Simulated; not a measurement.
**Y2Sn: one candidate structure**

Where does Y2Sn go from the start given, MgGa2 type (P6_3/mmc, No. 194)?

Program: an electronic-structure code. Level of theory: DFT PBE, scalar-relativistic, plane waves, PAW. These are calculated values, not measurements.

### 1 Starting point

Symmetry: P6_3/mmc, No. 194, hexagonal system. Conventional cell: a = 4.908 Å, b = 4.908 Å, c = 7.891 Å, α = 90.00°, β = 90.00°, γ = 120.00°. Y (site symmetry 3m) is surrounded by 4 Y at 2.94 to 3.16 Å and 3 Sn at 3.24 Å. Sn (site symmetry -6m2) is surrounded by 12 Y at 3.24 to 3.69 Å.

Structure file:

```xyz
6
Lattice="4.9082 0.0000 0.0000 -2.4541 4.2506 0.0000 0.0000 0.0000 7.8906" Properties=species:S:1:pos:R:3 pbc="T T T"
Y     0.0000    2.8337    3.5508
Y     2.4541    1.4169    7.4961
Y     0.0000    2.8337    0.3945
Y     2.4541    1.4169    4.3398
Sn    0.0000    0.0000    1.9727
Sn    0.0000    0.0000    5.9180
```

### 2 Quick check of gap, pressure and forces

The input, input.yaml:

```yaml
crystal:
  lattice:
    - [4.9081788821, 0.0, 0.0]
    - [-2.4540894411, 4.2506075983, 0.0]
    - [0.0, 0.0, 7.8906053982]
  atoms:
    - { symbol: "Y", position: [0.3333333333, 0.6666666667, 0.45] }
    - { symbol: "Y", position: [0.6666666667, 0.3333333333, 0.95] }
    - { symbol: "Y", position: [0.3333333333, 0.6666666667, 0.05] }
    - { symbol: "Y", position: [0.6666666667, 0.3333333333, 0.55] }
    - { symbol: Sn, position: [0.0, 0.0, 0.25] }
    - { symbol: Sn, position: [0.0, 0.0, 0.75] }
basis:
  ecutwfc: 420
kpoints:
  mp_grid: { grid: [6, 6, 2] }
hamiltonian:
  xc: pbe
scf:
  occupations: { method: gaussian, width: 0.1 }
  lower_state_search: "off"
output:
  forces: true
  stress: true
  eigenvalues: true
```

The run is started by

```bash
> dft run input.yaml --threads 1 --pin off --max-ram 2560MiB --backend cpu --events-out ev --progress --plain --runs-dir out
```

Log, cut to the lines that bear on the results:

```text
Warning: RAYON_NUM_THREADS=1 ignored (pool sized by the plan → 1); use --threads N
[...]
Pseudopotentials: kind: paw
Pseudopotential: Y, paw, valence charge 11, recommended cutoff 420 eV (normal), Y.paw
Pseudopotential: Sn, paw, valence charge 14, recommended cutoff 420 eV (normal), Sn.paw
Functional definition: PBE
[...]
Crystal: 6 atoms, lattice volume = 164.620 Å³
Basis set: ecut = 420 eV, 3249 PW (Γ), exchange–correlation on 72×72×108 points (8 copies of the dense FFT grid, shifted against one another)
Bands: 44, of which v1, the nominal top of the filled ones, is band 36 counted from 1 (35 counted from 0)
Symmetry: 24 space group operations
Space group: P63/mmc (ITA 194), of the structure as read, at distance tolerance 5.5e-5 Å
k-points: 14 of 72
[...]
SCF iter   1: F=—  HF=-27441.393297 eV  |F-HF|=—  |Δ(HF+E_count)|=         —  Δρ=3.23e-3  dr2=2.91e-2  ethr=1.77e-3  ⟨swp⟩=6.3  Hψ=2251  notcnv=0
[...]
SCF iter   6: F=-27441.392179 eV  HF=-27441.392179 eV  |F-HF|=1.91e-9  |Δ(HF+E_count)|=   2.75e-8  Δρ=5.68e-6  dr2=9.34e-8  ethr=1.39e-10  ⟨swp⟩=8.5  Hψ=2428  notcnv=0
[...]
SCF converged after 6 iterations
Free energy (F): -27441.392179 eV
[...]
E sigma→0 (E₀):  -27441.366509 eV
Entropy (-TS):   -0.051340 eV (-8.557 meV/atom)
Fermi energy:    11.489380 eV
[...]
--- Forces (eV/Å), atoms counted from 1 ---
  atom   1  Y      0.00000000     0.00000000     0.60849855
  atom   2  Y     -0.00000000    -0.00000000     0.60849855
  atom   3  Y      0.00000000     0.00000000    -0.60849855
  atom   4  Y     -0.00000000    -0.00000000    -0.60849855
  atom   5  Sn     0.00000000     0.00000000     0.00000000
  atom   6  Sn    -0.00000000    -0.00000000     0.00000000
[...]
--- Stress (GPa, compression-positive) ---
        7.382174      -0.000000       0.000000
       -0.000000       7.382174       0.000000
        0.000000       0.000000      -0.954604
  P = ⅓ Tr σ = 4.6032 GPa (46.032 kbar)
--- Band table (eV; the first three rows and the last of 14) ---
[...]
```

It took 4.5 s on 1 thread of Arm Neoverse V2, shared host; peak memory 0.42 GiB.

The probe gives pressure 4.6 GPa, largest force 0.61 eV/Å, gap on this mesh none (metal). Stress or forces are large, so a loose relaxation on a coarse mesh comes first.

### 3 Coarse relaxation

input.yaml, as its differences from that of step 2:

```diff
@@ -25 +25,6 @@
   eigenvalues: true
+relax:
+  adjacent_minimum: "off"
+  f_tol: 0.04
+  max_steps: 70
+  cell: { stress_tol: 0.4 }
```

The run is started by

```bash
> dft run input.yaml --threads 1 --pin off --max-ram 2560MiB --backend cpu --events-out ev --progress --plain --runs-dir out
```

Log:

```text
Warning: RAYON_NUM_THREADS=1 ignored (pool sized by the plan → 1); use --threads N
Engine: dft, aarch64-unknown-linux-gnu
[... 4 set-up lines as earlier in the session ...]
  parameter kappa = 0.804
  parameter beta = 0.06672455060314922
  exchange = pbe_x(kappa = kappa, mu = beta*pi^2/3)
  correlation = pbe_c(beta = beta)
Crystal: 6 atoms, lattice volume = 164.620 Å³
Basis set: ecut = 420 eV, 3249 PW (Γ), exchange–correlation on 72×72×108 points (8 copies of the dense FFT grid, shifted against one another)
Bands: 44, of which v1, the nominal top of the filled ones, is band 36 counted from 1 (35 counted from 0)
[... 2 set-up lines as earlier in the session ...]
k-points: 14 of 72
Non-local potential: Y, projectors of the file, l = 0: 3, l = 1: 2, l = 2: 2, l = 3: 1
Non-local potential: Sn, projectors of the file, l = 0: 2, l = 1: 2, l = 2: 2, l = 3: 2
PAW form: soft (Blöchl's): semilocal exchange-correlation on the pseudo side does not see the compensation charge
PAW one-centre angular grid: Y, 590 points (default); XC on 64 Gauss nodes
PAW one-centre angular grid: Sn, 590 points (default); XC on 64 Gauss nodes
Initial density: superposition of atomic densities (neutral atoms: chi_scale 0, normalization atom), corrected by the library's trained network
Initial wavefunctions: pseudopotential atomic-orbital guess
Functional: x = pbe(κ = 0.804, μ = 0.2195149727645171), c = pbe(β = 0.06672455060314922)
SCF iter   1: F=—  HF=-27441.393297 eV  |F-HF|=—  |Δ(HF+E_count)|=         —  Δρ=3.23e-3  dr2=2.91e-2  ethr=1.77e-3  ⟨swp⟩=6.3  Hψ=2251  notcnv=0
preconditioner: auto → Kerker (q_TF=auto, 2.377 Å⁻¹)  [metal: Δε(μ)=0.020 eV  Ē_g=3.782 eV  σ=0.100 eV  W_gap=0.11  n_scr=34 (ndim 8)  ℏωp=12.9 eV  f_vac=0.000  D(μ)=10.15/eV (n_scr^D=98)]
SCF iter   2: F=—  HF=-27441.393037 eV  |F-HF|=—  |Δ(HF+E_count)|=   2.60e-4  Δρ=1.98e-3  dr2=1.08e-2  ethr=4.03e-5  ⟨swp⟩=1.6  Hψ=749  notcnv=0
SCF iter   3: F=—  HF=-27441.392149 eV  |F-HF|=—  |Δ(HF+E_count)|=   8.88e-4  Δρ=2.20e-4  dr2=6.17e-5  ethr=1.50e-5  ⟨swp⟩=2.0  Hψ=748  notcnv=0
SCF iter   4: F=—  HF=-27441.392179 eV  |F-HF|=—  |Δ(HF+E_count)|=   2.96e-5  Δρ=5.79e-5  dr2=4.41e-6  ethr=8.56e-8  ⟨swp⟩=2.2  Hψ=1064  notcnv=0
SCF iter   5: F=—  HF=-27441.392179 eV  |F-HF|=—  |Δ(HF+E_count)|=   5.71e-7  Δρ=1.62e-5  dr2=5.23e-7  ethr=6.13e-9  ⟨swp⟩=2.0  Hψ=881  notcnv=0
SCF iter   6: F=-27441.392179 eV  HF=-27441.392179 eV  |F-HF|=1.89e-9  |Δ(HF+E_count)|=   2.74e-8  Δρ=5.68e-6  dr2=9.34e-8  ethr=1.39e-10  ⟨swp⟩=8.5  Hψ=2428  notcnv=0
SCF 1 converged in 6 iterations: F = -27441.392179 eV  dr2 = 9.34e-8
relax step   1: F+E_penalty+E_count = -27441.39217928 eV  Δ(F+E_penalty+E_count) = +0.000e0 eV  max|allowed force component| = 6.085e-1 eV/Å  Δτ_max = 0.0000 Å  P = +4.603 GPa  Ω = 164.620 Å³  (6 SCF iters, dr2 threshold 1.00e-7 eV, accepted)
Crystal: 6 atoms, lattice volume = 176.796 Å³
Basis set: ecut = 420 eV, 3523 PW (Γ), exchange–correlation on 72×72×108 points (8 copies of the dense FFT grid, shifted against one another)
Initial density: handed on by an earlier stage of this run
Initial wavefunctions: those handed on with the density
iter 1 solved again at ethr=8.29e-5 eV; its pass at ethr=3.10e-3 eV (dr2=5.97e-2 eV) is discarded
SCF iter   1: F=—  HF=-27442.374745 eV  |F-HF|=—  |Δ(HF+E_count)|=         —  Δρ=5.88e-3  dr2=6.07e-2  ethr=8.29e-5  ⟨swp⟩=1.1  Hψ=3283  notcnv=0
preconditioner: auto → Kerker (q_TF=auto, 2.349 Å⁻¹)  [metal: Δε(μ)=0.060 eV  Ē_g=3.769 eV  σ=0.100 eV  W_gap=0.33  n_scr=34 (ndim 8)  ℏωp=12.5 eV  f_vac=0.000  D(μ)=11.43/eV (n_scr^D=110)]
SCF iter   2: F=—  HF=-27442.368420 eV  |F-HF|=—  |Δ(HF+E_count)|=   6.33e-3  Δρ=3.59e-3  dr2=2.53e-2  ethr=8.29e-5  ⟨swp⟩=1.1  Hψ=618  notcnv=0
SCF iter   3: F=—  HF=-27442.364819 eV  |F-HF|=—  |Δ(HF+E_count)|=   3.60e-3  Δρ=5.17e-4  dr2=5.88e-4  ethr=3.52e-5  ⟨swp⟩=2.1  Hψ=1006  notcnv=0
SCF iter   4: F=—  HF=-27442.364740 eV  |F-HF|=—  |Δ(HF+E_count)|=   7.92e-5  Δρ=1.84e-4  dr2=1.21e-4  ethr=8.17e-7  ⟨swp⟩=2.9  Hψ=940  notcnv=0
SCF iter   5: F=—  HF=-27442.364720 eV  |F-HF|=—  |Δ(HF+E_count)|=   2.03e-5  Δρ=4.79e-5  dr2=7.01e-6  ethr=1.68e-7  ⟨swp⟩=2.0  Hψ=726  notcnv=0
SCF iter   6: F=-27442.364720 eV  HF=-27442.364720 eV  |F-HF|=7.21e-8  |Δ(HF+E_count)|=   3.05e-7  Δρ=1.46e-5  dr2=4.31e-7  ethr=8.33e-10  ⟨swp⟩=5.9  Hψ=3068  notcnv=0
the search or the solves at the SCF's close seem to have found levels that the self-consistency loop had missed (the run counts 1). By its estimate they hold under 1e-12 electrons; where the run keeps them, the occupations were computed again with them
SCF 2 converged in 6 iterations: F = -27442.364720 eV  dr2 = 4.31e-7
relax step   2: F+E_penalty+E_count = -27442.36472004 eV  Δ(F+E_penalty+E_count) = -9.725e-1 eV  max|allowed force component| = 8.116e-1 eV/Å  Δτ_max = 0.1131 Å  P = -0.534 GPa  Ω = 176.796 Å³  energy of the carried Pulay correction = -8.797e-4 eV  (6 SCF iters, dr2 threshold 6.00e-7 eV, accepted)
Crystal: 6 atoms, lattice volume = 181.353 Å³
iter 1 solved again at ethr=1.25e-4 eV; its pass at ethr=3.10e-3 eV (dr2=9.02e-2 eV) is discarded
SCF iter   1: F=—  HF=-27443.264839 eV  |F-HF|=—  |Δ(HF+E_count)|=         —  Δρ=5.85e-3  dr2=9.21e-2  ethr=1.25e-4  ⟨swp⟩=1.1  Hψ=3503  notcnv=0
preconditioner: auto → Kerker (q_TF=auto, 2.339 Å⁻¹)  [metal: Δε(μ)=0.040 eV  Ē_g=3.787 eV  σ=0.100 eV  W_gap=0.22  n_scr=34 (ndim 8)  ℏωp=12.3 eV  f_vac=0.000  D(μ)=10.18/eV (n_scr^D=96)]
SCF iter   2: F=—  HF=-27443.248404 eV  |F-HF|=—  |Δ(HF+E_count)|=   1.64e-2  Δρ=3.54e-3  dr2=3.83e-2  ethr=1.25e-4  ⟨swp⟩=1.3  Hψ=621  notcnv=0
SCF iter   3: F=—  HF=-27443.237200 eV  |F-HF|=—  |Δ(HF+E_count)|=   1.12e-2  Δρ=5.27e-4  dr2=6.83e-4  ethr=5.31e-5  ⟨swp⟩=2.1  Hψ=997  notcnv=0
SCF iter   4: F=—  HF=-27443.237094 eV  |F-HF|=—  |Δ(HF+E_count)|=   1.06e-4  Δρ=1.58e-4  dr2=7.76e-5  ethr=9.48e-7  ⟨swp⟩=3.0  Hψ=1097  notcnv=0
SCF iter   5: F=—  HF=-27443.237067 eV  |F-HF|=—  |Δ(HF+E_count)|=   2.71e-5  Δρ=4.46e-5  dr2=4.47e-6  ethr=1.08e-7  ⟨swp⟩=2.0  Hψ=885  notcnv=0
SCF iter   6: F=-27443.237068 eV  HF=-27443.237068 eV  |F-HF|=3.68e-8  |Δ(HF+E_count)|=   4.41e-7  Δρ=1.20e-5  dr2=2.94e-7  ethr=8.33e-10  ⟨swp⟩=8.3  Hψ=2892  notcnv=0
SCF 3 converged in 6 iterations: F = -27443.237068 eV  dr2 = 2.94e-7
relax step   3: F+E_penalty+E_count = -27443.23706786 eV  Δ(F+E_penalty+E_count) = -8.723e-1 eV  max|allowed force component| = 6.294e-1 eV/Å  Δτ_max = 0.1421 Å  P = -3.399 GPa  Ω = 181.353 Å³  energy of the carried Pulay correction = -1.189e-3 eV  (6 SCF iters, dr2 threshold 6.00e-7 eV, accepted)
[... 12 lines left out ...]
relax step   4: F+E_penalty+E_count = -27443.67886459 eV  Δ(F+E_penalty+E_count) = -4.418e-1 eV  max|allowed force component| = 3.394e-2 eV/Å  Δτ_max = 0.1346 Å  P = -3.697 GPa  Ω = 176.969 Å³  energy of the carried Pulay correction = -8.916e-4 eV  (7 SCF iters, dr2 threshold 6.00e-7 eV, accepted)
[... 11 lines left out ...]
relax step   5: F+E_penalty+E_count = -27443.81460997 eV  Δ(F+E_penalty+E_count) = -1.357e-1 eV  max|allowed force component| = 2.082e-1 eV/Å  Δτ_max = 0.0272 Å  P = -1.739 GPa  Ω = 167.385 Å³  energy of the carried Pulay correction = -2.069e-4 eV  (6 SCF iters, dr2 threshold 6.00e-7 eV, accepted)
[... 11 lines left out ...]
relax step   6: F+E_penalty+E_count = -27443.88252303 eV  Δ(F+E_penalty+E_count) = -6.791e-2 eV  max|allowed force component| = 2.102e-3 eV/Å  Δτ_max = 0.0226 Å  P = -0.396 GPa  Ω = 162.346 Å³  energy of the carried Pulay correction = +1.735e-4 eV  (6 SCF iters, dr2 threshold 6.00e-7 eV, accepted)
[... 11 lines left out ...]
relax step   7: F+E_penalty+E_count = -27443.88507267 eV  Δ(F+E_penalty+E_count) = -2.550e-3 eV  max|allowed force component| = 6.944e-4 eV/Å  Δτ_max = 0.0003 Å  P = -0.055 GPa  Ω = 161.219 Å³  energy of the carried Pulay correction = +2.606e-4 eV  (5 SCF iters, dr2 threshold 6.00e-7 eV, accepted)
Basis set: ecut = 420 eV, 3125 PW (Γ), exchange–correlation on 72×72×90 points (8 copies of the dense FFT grid, shifted against one another)
Initial wavefunctions: pseudopotential atomic-orbital guess (no wavefunctions were taken with the density)
iter 1 solved again at ethr=1.24e-7 eV; its pass at ethr=3.10e-3 eV (dr2=8.90e-5 eV) is discarded
SCF iter   1: F=—  HF=-27443.885475 eV  |F-HF|=—  |Δ(HF+E_count)|=         —  Δρ=6.89e-5  dr2=9.20e-7  ethr=1.24e-7  ⟨swp⟩=3.8  Hψ=3848  notcnv=0
preconditioner: auto → Kerker (q_TF=auto, 2.385 Å⁻¹)  [metal: Δε(μ)=0.001 eV  Ē_g=17.264 eV  σ=0.100 eV  W_gap=0.01  n_scr=40 (ndim 8)  ℏωp=23.4 eV  f_vac=0.000  D(μ)=10.61/eV (n_scr^D=108)]
SCF iter   2: F=—  HF=-27443.885477 eV  |F-HF|=—  |Δ(HF+E_count)|=   1.99e-6  Δρ=3.67e-5  dr2=2.75e-7  ethr=1.28e-9  ⟨swp⟩=2.0  Hψ=932  notcnv=0
SCF iter   3: F=-27443.885479 eV  HF=-27443.885479 eV  |F-HF|=2.25e-9  |Δ(HF+E_count)|=   1.79e-6  Δρ=2.16e-6  dr2=2.78e-9  ethr=5.33e-12  ⟨swp⟩=5.9  Hψ=2999  notcnv=0
SCF 8 converged in 3 iterations: F = -27443.885479 eV  dr2 = 2.78e-9
relax step   8: F+E_penalty+E_count = -27443.88547855 eV  Δ(F+E_penalty+E_count) = -4.059e-4 eV  max|allowed force component| = 6.958e-4 eV/Å  Δτ_max = 0.0000 Å  P = -0.056 GPa  Ω = 161.219 Å³  stress off target by 6.45e-2 GPa  SCF on the basis re-selected at this cell (its energy is not comparable with the rows above)  (3 SCF iters)
basis re-selected at this cell: Δ(F+E_penalty+E_count) = -4.059e-4 eV, ΔP = -0.001 GPa vs the last step (what re-selecting the basis moved, of the pressure what is left beyond the Pulay correction that the steps carried, after the strain that the cell walked since its last selection, with what the two solves' SCF thresholds leave and, on support functions, any second-order correction that the steps lacked; it is no measure of the basis error at this ecutwfc). The dense FFT grid was sized anew with the basis: this SCF ran on 36×36×45 points, the steps before it on 36×36×54, so part of this shift can come from that change (see relax.cell in the input reference). This SCF's stress stands 6.45e-2 GPa from its target on what of the cell is left free (relax.cell.stress_tol is 4.00e-1 GPa) and its largest allowed force component is 6.96e-4 eV/Å (relax.f_tol is 4.00e-2 eV/Å): within both
SCF converged after 3 iterations
Free energy (F): -27443.885479 eV
Harris-Foulkes:  -27443.885479 eV  (|F-HF|=2.25e-9)
Internal energy: -27443.832418 eV  (E = F + TS)
E sigma→0 (E₀):  -27443.858948 eV
Entropy (-TS):   -0.053060 eV (-8.843 meV/atom)
Fermi energy:    11.742254 eV
--- Per-component energies (eV) ---
  E_band       = -524.819689
  E_kinetic    = 1603.843884
  E_local      = -3882.779975  (includes V_loc(G=0)·N_el)
  E_nonlocal   = 138.609498
  E_hartree    = 1769.955970
  E_xc         = -1459.829754
  E_vxc        = -991.212482  (∫ρ·V_xc dr)
  E_paw        = -19580.298176  (= ΣΔE_a)
  E_vpaw       = -933.191682  (= ΣTr[D̂ρ^β])
  E_aug_tail   = 0.000010  (compensation charges beyond the density's cutoff)
  E_ewald      = -6033.333876
  E_smearing   = -0.053060  (= −TS)
  E_closure    = 0.000000  (closes the sum)
  Σ components = -27443.885479   (vs F -27443.885479, Δ=0.00e0)
--- Forces (eV/Å), atoms counted from 1 ---
  atom   1  Y      0.00000000    -0.00000000    -0.00069584
  atom   2  Y     -0.00000000     0.00000000    -0.00069584
  atom   3  Y      0.00000000    -0.00000000     0.00069584
  atom   4  Y     -0.00000000     0.00000000     0.00069584
  atom   5  Sn     0.00000000    -0.00000000     0.00000000
  atom   6  Sn    -0.00000000    -0.00000000     0.00000000
  max |Σ_I F_I| component: 1.39e-17 eV/Å
--- Stress (GPa, compression-positive) ---
       -0.064508      -0.000000       0.000000
       -0.000000      -0.064508       0.000000
        0.000000       0.000000      -0.038125
  P = ⅓ Tr σ = -0.0557 GPa (-0.557 kbar)
--- Band table (eV; the first three rows and the last of 14) ---
  k-point 0: bands = ["-31.0619", "-31.0069", "-30.8486", "-30.7982", "-11.4885", "-11.4885", "-11.3977", "-11.3977", "-11.3680", "-11.0897", "-10.7434", "-10.6890", "-10.6890", "-10.6449", "-10.6449", "-10.5518", "-9.6115", "-9.5318", "-9.5318", "-9.4918", "-9.4918", "-9.4614", "-9.4614", "-9.4532", "-9.4532", "-9.4426", "2.9176", "5.7712", "7.5171", "9.2937", "9.2937", "10.3606", "10.7137", "10.7137", "11.0383", "11.0383", "12.0832", "12.5922", "12.5922", "12.6599", "12.6599", "12.6992", "13.8759", "13.8759"]
  k-point 1: bands = ["-31.0346", "-31.0346", "-30.8235", "-30.8235", "-11.4435", "-11.4435", "-11.4435", "-11.4435", "-11.0653", "-11.0653", "-10.8270", "-10.8270", "-10.6668", "-10.6668", "-10.6668", "-10.6668", "-9.5269", "-9.5269", "-9.5122", "-9.5122", "-9.5122", "-9.5122", "-9.4571", "-9.4571", "-9.4571", "-9.4571", "3.8291", "3.8291", "9.9184", "9.9184", "9.9184", "9.9184", "10.5603", "10.5603", "11.6274", "11.6274", "11.6274", "11.6274", "12.3967", "12.3967", "13.8251", "13.8251", "13.8251", "13.8251"]
  k-point 2: bands = ["-31.0496", "-30.9949", "-30.8614", "-30.8107", "-11.5062", "-11.4500", "-11.4194", "-11.3651", "-11.3509", "-11.1076", "-10.7332", "-10.7311", "-10.6746", "-10.6684", "-10.6193", "-10.5632", "-9.6113", "-9.5381", "-9.5327", "-9.4918", "-9.4905", "-9.4609", "-9.4589", "-9.4552", "-9.4534", "-9.4435", "3.0730", "5.7278", "7.7426", "8.5158", "9.3858", "9.9456", "10.0773", "10.8307", "11.5380", "11.7433", "12.1057", "12.1698", "12.5025", "12.5049", "12.7027", "13.5180", "13.7641", "14.1346"]
  k-point 13: bands = ["-30.9301", "-30.9301", "-30.9301", "-30.9301", "-11.5532", "-11.5532", "-11.0617", "-11.0617", "-11.0616", "-11.0616", "-10.9471", "-10.9471", "-10.9469", "-10.9469", "-10.5356", "-10.5356", "-9.5291", "-9.5291", "-9.5145", "-9.5145", "-9.5145", "-9.5145", "-9.4587", "-9.4587", "-9.4587", "-9.4587", "4.2909", "4.2909", "8.9259", "8.9259", "8.9259", "8.9259", "10.3524", "10.3524", "12.2959", "12.2959", "12.2961", "12.2961", "12.8881", "12.8881", "13.3057", "13.3057", "13.3057", "13.3057"]
--- Relaxed structure (7 steps of the walk, 7 accepted, 1 SCFs on fresh bases) ---
  F+E_penalty+E_count = -27443.88547855 eV   max|allowed force component| = 6.958e-4 eV/Å   (the final SCF, on the basis selected at the relaxed cell)
  cell:  # Å, volume = 161.2190 Å³
    - [5.2868219913062555, 3.1094496167495586e-11, 0.0]
    - [-2.6434109956800564, 4.578522149741903, 0.0]
    - [0.0, 0.0, 6.660336653276992]
  atoms:
    - { symbol: Y, position: [0.3333333333333333, 0.6666666666666666, 0.5000095466311248] }
    - { symbol: Y, position: [0.6666666666666665, 0.33333333333333337, 1.0000095466311247] }
    - { symbol: Y, position: [0.3333333333333333, 0.6666666666666666, -9.546631124844851e-6] }
    - { symbol: Y, position: [0.6666666666666665, 0.33333333333333337, 0.49999045336887515] }
    - { symbol: Sn, position: [-3.193977215750691e-34, -5.494172738842917e-34, 0.25] }
    - { symbol: Sn, position: [3.877351570695303e-34, 7.732903587833721e-34, 0.7499999999999999] }
```

It took 45 s on 1 thread of Arm Neoverse V2, shared host; peak memory 0.44 GiB.

Step by step:

| step | E - E(step 1) (eV/cell) | largest force component (eV/Å) | pressure (GPa) | volume (Å³) |
| --- | --- | --- | --- | --- |
| 1 | 0.0000 | 0.6085 | 4.60 | 164.62 |
| 2 | -0.9725 | 0.8116 | -0.53 | 176.80 |
| 3 | -1.8449 | 0.6294 | -3.40 | 181.35 |
| 4 | -2.2867 | 0.0339 | -3.70 | 176.97 |
| 5 | -2.4224 | 0.2082 | -1.74 | 167.38 |
| 6 | -2.4903 | 0.0021 | -0.40 | 162.35 |
| 7 | -2.4929 | 0.0007 | -0.05 | 161.22 |
| 8 | -2.4933 | 0.0007 | -0.06 | 161.22 |

Step 1 is the start. Step 8 repeats the geometry before it on a plane-wave basis chosen anew for that cell, so its energy need not be comparable with the rows above.

|  | before | after | change |
| --- | --- | --- | --- |
| a (Å) | 4.908 | 5.287 | +7.7 % |
| b (Å) | 4.908 | 5.287 | +7.7 % |
| c (Å) | 7.891 | 6.660 | -15.6 % |
| volume (Å³/atom) | 27.44 | 26.87 | -2.1 % |
| shortest distance (Å) | 2.942 | 3.052 | +3.8 % |
| space group (0.01 Å) | P6_3/mmc | P6/mmm | changed |

(Continued in part 2 of 2.)
